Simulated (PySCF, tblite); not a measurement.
# C5H12GeSSi: geometry, infrared bands and NMR shifts

Wanted: the infrared bands and NMR shifts of C5H12GeSSi (`CSC[Si@H](C)C#[C][GeH3]`), by calculation.

The runs use tblite 0.8.0 and PySCF 2.14.0, with density-fitted response routines of our own; the level of theory stands in each step. All values are computed, except where a source is named. Atoms count from 0, in the outputs and in this text.

### 1 Starting geometry

20 atoms, charge 0, multiplicity 1; geometry from: force field or distance geometry start.

Bonds of the start (Å): C0–S1 1.83, S1–C2 1.81, C2–Si3 1.86, Si3–C4 1.89, Si3–C5 1.82, C5–C6 1.21, C6–Ge7 1.90, C0–H8 1.13, C0–H9 1.12, C0–H10 1.11, C2–H11 1.10, C2–H12 1.13, Si3–H13 1.48, C4–H14 1.08, C4–H15 1.11, C4–H16 1.11, Ge7–H17 1.54, Ge7–H18 1.55, Ge7–H19 1.57.

### 2 Optimising the geometry with GFN2-xTB

Job settings and geometry (Å):

```
{"job": {"kind": "relax", "xc": "GFN2-xTB", "basis": "xTB"}, "charge": 0, "multiplicity": 1}
C      3.549200     1.981800    -0.322600
S      2.272300     0.984900     0.533100
C      1.451900    -0.107700    -0.647100
Si     0.175400    -1.081200     0.300600
C     -0.017000    -2.811900    -0.423000
C     -1.450300    -0.261200     0.242900
C     -2.515000     0.301000     0.181600
Ge    -4.205900     1.171800     0.091800
H      3.062800     2.485700    -1.204000
H      4.364300     1.309900    -0.684900
H      3.949300     2.752800     0.361800
H      2.170500    -0.765400    -1.159000
H      0.933500     0.570600    -1.386700
H      0.534600    -1.187100     1.727300
H      0.619100    -3.524000     0.091400
H      0.165100    -2.784000    -1.518300
H     -1.073100    -3.128000    -0.272000
H     -4.593700     1.555000     1.531700
H     -4.146300     2.380000    -0.874400
H     -5.251800     0.167500    -0.515100
```

Started as:

```sh
$ OMP_NUM_THREADS=1 python probes_run.py task.json out
```

This one command runs all jobs of the session in turn.

What it wrote:

```text
step      E/eV     max force
  0    -642.35500    1.911
  1    -642.52731    0.924
  2    -642.57788    2.167
  3    -642.61383    1.277
  4    -642.64583    0.562
  5    -642.66564    0.262
  6    -642.67315    0.235
  7    -642.67976    0.186
  8    -642.68485    0.196
  9    -642.69062    0.219
 10    -642.69611    0.182
 11    -642.70022    0.138
 12    -642.70313    0.124
 13    -642.70600    0.134
 14    -642.70943    0.166
 15    -642.71334    0.149
 16    -642.71730    0.133
 17    -642.72099    0.157
 18    -642.72427    0.133
 19    -642.72689    0.132
 20    -642.72877    0.136
 21    -642.73040    0.111
 22    -642.73198    0.092
 23    -642.73324    0.092
 24    -642.73414    0.067
 25    -642.73498    0.070
 26    -642.73613    0.111
 27    -642.73773    0.128
 28    -642.73945    0.104
 29    -642.74080    0.096
 30    -642.74188    0.087
 31    -642.74312    0.088
 32    -642.74466    0.106
 33    -642.74612    0.089
 34    -642.74735    0.098
 35    -642.74863    0.100
 36    -642.75025    0.137
 37    -642.75205    0.135
 38    -642.75339    0.093
 39    -642.75409    0.047
 40    -642.75450    0.054
 41    -642.75496    0.066
 42    -642.75550    0.072
 43    -642.75601    0.064
 44    -642.75640    0.042
 45    -642.75671    0.046
 46    -642.75699    0.040
 47    -642.75728    0.055
 48    -642.75760    0.050
 49    -642.75793    0.050
 50    -642.75830    0.047
 51    -642.75872    0.050
 52    -642.75918    0.060
 53    -642.75966    0.061
 54    -642.76005    0.044
 55    -642.76034    0.038
 56    -642.76056    0.033
 57    -642.76085    0.059
 58    -642.76121    0.077
 59    -642.76157    0.062
 60    -642.76185    0.039
 61    -642.76207    0.036
 62    -642.76228    0.042
 63    -642.76253    0.051
 64    -642.76280    0.036
 65    -642.76305    0.040
 66    -642.76328    0.032
 67    -642.76351    0.038
 68    -642.76374    0.046
 69    -642.76398    0.042
 70    -642.76422    0.038
 71    -642.76445    0.036
 72    -642.76471    0.038
 73    -642.76504    0.043
 74    -642.76540    0.034
 75    -642.76578    0.055
 76    -642.76621    0.062
 77    -642.76672    0.079
 78    -642.76698    0.091
 79    -642.76773    0.054
 80    -642.76806    0.027
 81    -642.76824    0.028
 82    -642.76838    0.040
 83    -642.76862    0.047
 84    -642.76888    0.041
 85    -642.76924    0.037
 86    -642.76951    0.041
 87    -642.76979    0.045
 88    -642.77013    0.044
 89    -642.77043    0.032
 90    -642.77057    0.020
 91    -642.77062    0.021
 92    -642.77067    0.028
 93    -642.77072    0.025
 94    -642.77086    0.015
 95    -642.77091    0.015
 96    -642.77096    0.013
 97    -642.77100    0.021
 98    -642.77105    0.022
 99    -642.77110    0.016
100    -642.77115    0.017
101    -642.77121    0.021
102    -642.77129    0.021
103    -642.77137    0.020
104    -642.77144    0.019
105    -642.77151    0.017
106    -642.77159    0.019
107    -642.77171    0.025
108    -642.77182    0.033
109    -642.77190    0.087
110    -642.77201    0.025
111    -642.77215    0.048
112    -642.77230    0.066
113    -642.77242    0.048
114    -642.77250    0.020
115    -642.77255    0.021
116    -642.77263    0.050
117    -642.77276    0.070
118    -642.77296    0.073
119    -642.77314    0.039
120    -642.77324    0.014
121    -642.77329    0.021
122    -642.77334    0.025
123    -642.77339    0.016
124    -642.77344    0.013
125    -642.77348    0.021
126    -642.77352    0.019
127    -642.77358    0.016
128    -642.77361    0.016
129    -642.77364    0.012
130    -642.77367    0.013
131    -642.77371    0.015
132    -642.77378    0.023
133    -642.77389    0.031
134    -642.77407    0.034
135    -642.77432    0.036
136    -642.77457    0.035
137    -642.77477    0.028
138    -642.77492    0.027
139    -642.77508    0.029
140    -642.77522    0.034
141    -642.77535    0.048
142    -642.77551    0.028
143    -642.77572    0.034
144    -642.77587    0.027
145    -642.77607    0.026
146    -642.77626    0.023
147    -642.77634    0.028
148    -642.77647    0.026
149    -642.77658    0.024
150    -642.77667    0.021
151    -642.77671    0.017
152    -642.77674    0.009
```

Step by step: (not every step is listed)

| step | energy from step 0 (eV) | largest force (eV/Å) |
| --- | --- | --- |
| 0 | 0.0000 | 1.9111 |
| 1 | -0.1723 | 0.9242 |
| 2 | -0.2229 | 2.1668 |
| 3 | -0.2588 | 1.2775 |
| 4 | -0.2908 | 0.5619 |
| 5 | -0.3106 | 0.2616 |
| 6 | -0.3181 | 0.2349 |
| 7 | -0.3248 | 0.1855 |
| 8 | -0.3298 | 0.1959 |
| 21 | -0.3754 | 0.1108 |
| 34 | -0.3923 | 0.0982 |
| 47 | -0.4023 | 0.0555 |
| 60 | -0.4068 | 0.0387 |
| 73 | -0.4100 | 0.0427 |
| 86 | -0.4145 | 0.0411 |
| 99 | -0.4161 | 0.0156 |
| 112 | -0.4173 | 0.0663 |
| 125 | -0.4185 | 0.0212 |
| 138 | -0.4199 | 0.0267 |
| 147 | -0.4213 | 0.0285 |
| 148 | -0.4215 | 0.0260 |
| 149 | -0.4216 | 0.0238 |
| 150 | -0.4217 | 0.0207 |
| 151 | -0.4217 | 0.0175 |
| 152 | -0.4217 | 0.0094 |

Distances of close pairs at the start and the end, largest changes first:

| bond | before (Å) | after (Å) | change (Å) |
| --- | --- | --- | --- |
| Ge7–H19 | 1.572 | 1.493 | -0.079 |
| Ge7–H18 | 1.548 | 1.492 | -0.056 |
| Ge7–H17 | 1.540 | 1.491 | -0.049 |
| C2–Si3 | 1.864 | 1.911 | +0.047 |
| C2–H12 | 1.130 | 1.090 | -0.040 |
| C0–H8 | 1.126 | 1.087 | -0.039 |
| Si3–C5 | 1.822 | 1.855 | +0.033 |
| C0–H9 | 1.117 | 1.087 | -0.030 |

The end geometry stands in the next job.

### 3 Infrared spectrum with GFN2-xTB

Job settings and geometry (Å):

```
{"job": {"kind": "ir", "xc": "GFN2-xTB", "basis": "xTB"}, "charge": 0, "multiplicity": 1}
C      3.154059     2.047426    -0.439905
S      1.902431     1.262692     0.620412
C      1.552648    -0.205343    -0.395586
Si     0.183104    -1.262391     0.417082
C      0.009585    -2.881990    -0.562711
C     -1.398396    -0.301281     0.291594
C     -2.421083     0.342404     0.200231
Ge    -4.018062     1.349663     0.068311
H      2.714683     2.283811    -1.405507
H      4.001295     1.376994    -0.559287
H      3.467845     2.958263     0.059020
H      2.482368    -0.765013    -0.494297
H      1.249815     0.144649    -1.382109
H      0.507411    -1.509118     1.827041
H      0.920940    -3.471647    -0.530124
H     -0.228032    -2.695236    -1.605974
H     -0.789498    -3.487060    -0.147892
H     -4.415911     1.818583     1.426169
H     -3.787446     2.519681    -0.828066
H     -5.092903     0.485592    -0.503452
```

What it wrote:

```text
mode    cm-1     km/mol
  1      22.9      0.34
  2      29.6      1.48
  3      30.3      4.16
  4      70.0      0.28
  5      79.5      0.34
  6     101.4      0.50
  7     115.8      0.23
  8     152.6      1.68
  9     155.6      2.86
 10     172.3      3.18
 11     208.2      6.55
 12     236.4      0.82
 13     286.9     10.91
 14     308.6     13.54
 15     345.1      5.74
 16     542.3    100.75
 17     543.4    102.53
 18     602.0    146.75
 19     616.6     91.94
 20     674.5     47.23
 21     720.1     32.22
 22     733.4      2.39
 23     738.2     63.06
 24     761.6    646.69
 25     786.7     77.58
 26     794.8     43.10
 27     834.7     97.07
 28     840.9    125.81
 29     842.4    115.30
 30     851.9    195.59
 31     941.2      4.61
 32     943.1     23.69
 33    1065.2     26.01
 34    1169.7      2.63
 35    1316.2      4.25
 36    1372.3     10.02
 37    1433.4     13.22
 38    1453.3      3.75
 39    1453.5      5.14
 40    1482.0      0.26
 41    1489.8      0.29
 42    2013.0    180.72
 43    2083.4    407.46
 44    2093.1    394.03
 45    2221.6     33.69
 46    2222.6    246.89
 47    2963.9     32.56
 48    2972.4     16.85
 49    3015.0     11.21
 50    3016.6     12.91
 51    3039.2     29.95
 52    3040.1     21.15
 53    3057.8     24.21
 54    3060.2      6.29
```

The strongest bands and the atoms that carry them (share of the mass-weighted mode):

| cm⁻¹ | km/mol | atoms |
| --- | --- | --- |
| 602 | 146.8 | H13 81 % |
| 762 | 646.7 | H19 26 %, H18 26 %, H17 26 % |
| 841 | 125.8 | H17 50 %, H18 29 %, H19 17 % |
| 852 | 195.6 | Si3 23 %, H14 19 %, H16 14 % |
| 2013 | 180.7 | H19 40 %, H18 33 %, H17 26 % |
| 2083 | 407.5 | H19 54 %, H18 41 % |
| 2093 | 394.0 | H17 69 %, H18 25 % |
| 2223 | 246.9 | H13 82 % |

### 4 Shielding tensors: PBE0/pcSseg-1

The job, as its differences from that of step 3:

```diff
@@ -1,2 +1,2 @@
-{"job": {"kind": "ir", "xc": "GFN2-xTB", "basis": "xTB"}, "charge": 0, "multiplicity": 1}
+{"job": {"kind": "nmr", "xc": "PBE0", "basis": "pcSseg-1"}, "charge": 0, "multiplicity": 1}
 C      3.154059     2.047426    -0.439905
```

Level: GIAO PBE0/pcSseg-1 NMR shielding, non-relativistic, gas phase.

What it wrote:

```text
coarse grid: 75712 points
cycle   1  E = -2961.2502308232  dE = -1.342e-01  |g| = 9.732e-01  |ddm| = 4.355e+00
cycle   2  E = -2961.2247837991  dE =  2.545e-02  |g| = 9.909e-01  |ddm| = 1.333e+00
cycle   3  E = -2961.3486710154  dE = -1.239e-01  |g| = 1.257e-01  |ddm| = 7.689e-01
cycle   4  E = -2961.3490659720  dE = -3.950e-04  |g| = 1.134e-01  |ddm| = 1.665e-01
cycle   5  E = -2961.3522870661  dE = -3.221e-03  |g| = 1.180e-02  |ddm| = 8.098e-02
cycle   6  E = -2961.3523237086  dE = -3.664e-05  |g| = 2.759e-03  |ddm| = 1.774e-02
cycle   7  E = -2961.3523254612  dE = -1.753e-06  |g| = 6.782e-04  |ddm| = 3.754e-03
final grid: 157216 points
cycle   8  E = -2961.3523145796  dE = -5.268e-08  |g| = 6.884e-04  |ddm| = 2.564e-03
cycle   9  E = -2961.3523145219  dE =  5.770e-08  |g| = 8.284e-04  |ddm| = 1.399e-03
cycle  10  E = -2961.3523146977  dE = -1.758e-07  |g| = 1.463e-04  |ddm| = 7.777e-04
cycle  11  E = -2961.3523147028  dE = -5.042e-09  |g| = 3.807e-05  |ddm| = 1.206e-04
cycle  12  E = -2961.3523147031  dE = -3.711e-10  |g| = 3.851e-06  |ddm| = 3.255e-05
converged SCF energy = -2961.3523147031

GIAO shielding tensors (ppm)
atom      isotropic    diamagn.    paramagn.     s11        s22        s33       span
  0 C      160.195     252.086     -91.890    140.500    154.283    185.803     45.303
  1 S      572.183    1059.355    -487.172    437.978    490.488    788.082    350.104
  2 C      160.418     259.235     -98.817    141.945    159.482    179.826     37.881
  3 Si     392.909     882.781    -489.872    367.478    387.353    423.896     56.418
  4 C      188.979     253.295     -64.316    183.324    189.617    193.997     10.673
  5 C       66.771     263.800    -197.029    -36.490    -32.438    269.242    305.732
  6 C       74.660     276.913    -202.253    -19.942    -18.597    262.518    282.460
  7 Ge    1617.207    2754.293   -1137.086   1587.888   1590.110   1673.622     85.735
  8 H       29.573      31.424      -1.851     24.392     27.962     36.366     11.974
  9 H       29.599      29.796      -0.197     24.608     27.390     36.799     12.191
 10 H       29.683      29.398       0.286     24.532     26.249     38.269     13.738
 11 H       30.036      33.790      -3.754     24.063     29.909     36.136     12.073
 12 H       29.924      36.159      -6.235     25.850     29.083     34.839      8.989
 13 H       27.208      29.948      -2.740     24.493     25.284     31.845      7.353
 14 H       31.625      29.462       2.163     26.752     28.968     39.156     12.404
 15 H       31.377      31.693      -0.317     27.359     29.427     37.344      9.985
 16 H       31.358      29.165       2.194     26.572     28.699     38.804     12.232
 17 H       27.793      27.909      -0.116     20.787     23.097     39.495     18.708
 18 H       27.799      28.625      -0.826     20.646     23.474     39.276     18.630
 19 H       27.823      27.658       0.165     20.737     23.135     39.597     18.860
```

It took 56 s on 1 thread of Arm Neoverse V2, shared host; peak memory 1.1 GiB.

The references, computed at this level on geometries of the same kind, shield at (ppm): ¹H TMS 31.72, ¹³C TMS 186.9, ²⁹Si TMS 349.2, ³³S CS2 504, ⁷³Ge GeMe4 1331. Their shielding less the atom's gives the shift. The references are single molecules in the gas phase. Atoms listed in one row are averaged.

| atoms | environment | σ (ppm) | δ (ppm) |
| --- | --- | --- | --- |
| C5 | alkyne carbon | 66.8 | 120.2 |
| C6 | alkyne carbon | 74.7 | 112.3 |
| C0 | methyl carbon bonded to S | 160.2 | 26.7 |
| C2 | sp3 CH2 bonded to S and Si | 160.4 | 26.5 |
| C4 | methyl carbon bonded to Si | 189.0 | -2.1 |
| H13 | hydrogen on a silicon bonded to 3 C | 27.21 | 4.51 |
| H17, H18, H19 | hydrogen on a germanium bonded to C | 27.80 | 3.91 |
| H8, H9, H10 | hydrogen on a methyl carbon bonded to S | 29.62 | 2.10 |
| H12 | hydrogen on an sp3 CH2 bonded to S and Si | 29.92 | 1.79 |
| H11 | hydrogen on an sp3 CH2 bonded to S and Si | 30.04 | 1.68 |
| H14, H15, H16 | hydrogen on a methyl carbon bonded to Si | 31.45 | 0.26 |
| S1 | sulfide sulfur | 572 | -68 |
| Si3 | silicon bonded to 3 C, H | 392.9 | -43.8 |
| Ge7 | germanium bonded to C, 3 H | 1617 | -286 |

Charges from the same density, by scheme (e):

| atoms | Mulliken | IAO | Hirshfeld | ESP fit |
| --- | --- | --- | --- | --- |
| C0 | -0.37 | -0.50 | -0.12 | -0.44 |
| S1 | -0.06 | 0.08 | -0.02 | -0.12 |
| C2 | -0.65 | -0.63 | -0.17 | -0.74 |
| Si3 | 0.88 | 0.94 | 0.39 | 0.85 |
| C4 | -0.63 | -0.72 | -0.21 | -0.77 |
| C5 | -0.37 | -0.32 | -0.15 | -0.34 |
| C6 | -0.28 | -0.28 | -0.15 | -0.10 |
| Ge7 | 0.36 | 0.53 | 0.34 | 0.29 |

Mayer bond orders: C0–S1 1.00, S1–C2 1.00, C2–Si3 0.85, Si3–C4 0.97, Si3–C5 0.91, C5–C6 2.72, C6–Ge7 0.81.

### 5 Summary of results

```
                                                              quantity                                   value
                             strongest single infrared mode (GFN2-xTB)                    762 cm⁻¹, 647 km/mol
                                          zero-point energy (GFN2-xTB)                           88.8 kcal/mol
                                ¹³C shifts against TMS (PBE0/pcSseg-1)      120.2, 112.3, 26.7, 26.5, -2.1 ppm
¹H shifts against TMS (PBE0/pcSseg-1, means over atoms taken as alike)  4.51, 3.91, 2.10, 1.79, 1.68, 0.26 ppm
                                ³³S shifts against CS2 (PBE0/pcSseg-1)                                 -68 ppm
                               ²⁹Si shifts against TMS (PBE0/pcSseg-1)                               -43.8 ppm
                             ⁷³Ge shifts against GeMe4 (PBE0/pcSseg-1)                                -286 ppm
```

In words: Relaxing lowered the energy by 0.422 eV in 152 steps; the close pair that moved most is Ge7–H19, from 1.572 to 1.493 Å. All 54 modes are real, so the xTB geometry is a minimum. The strongest single mode, at 762 cm⁻¹, has its largest shares on H19, H18 and H17 (the list is cut at 3 atoms). Unscaled tight-binding wavenumbers are off by several per cent, some by more. Its intensities can rank the bands wrongly. At PBE0/pcSseg-1: The largest span, 350 ppm, is at S1, where the paramagnetic term is -487 ppm. Spin-orbit coupling is left out, which matters for shieldings and couplings at and beside the heavy atoms.
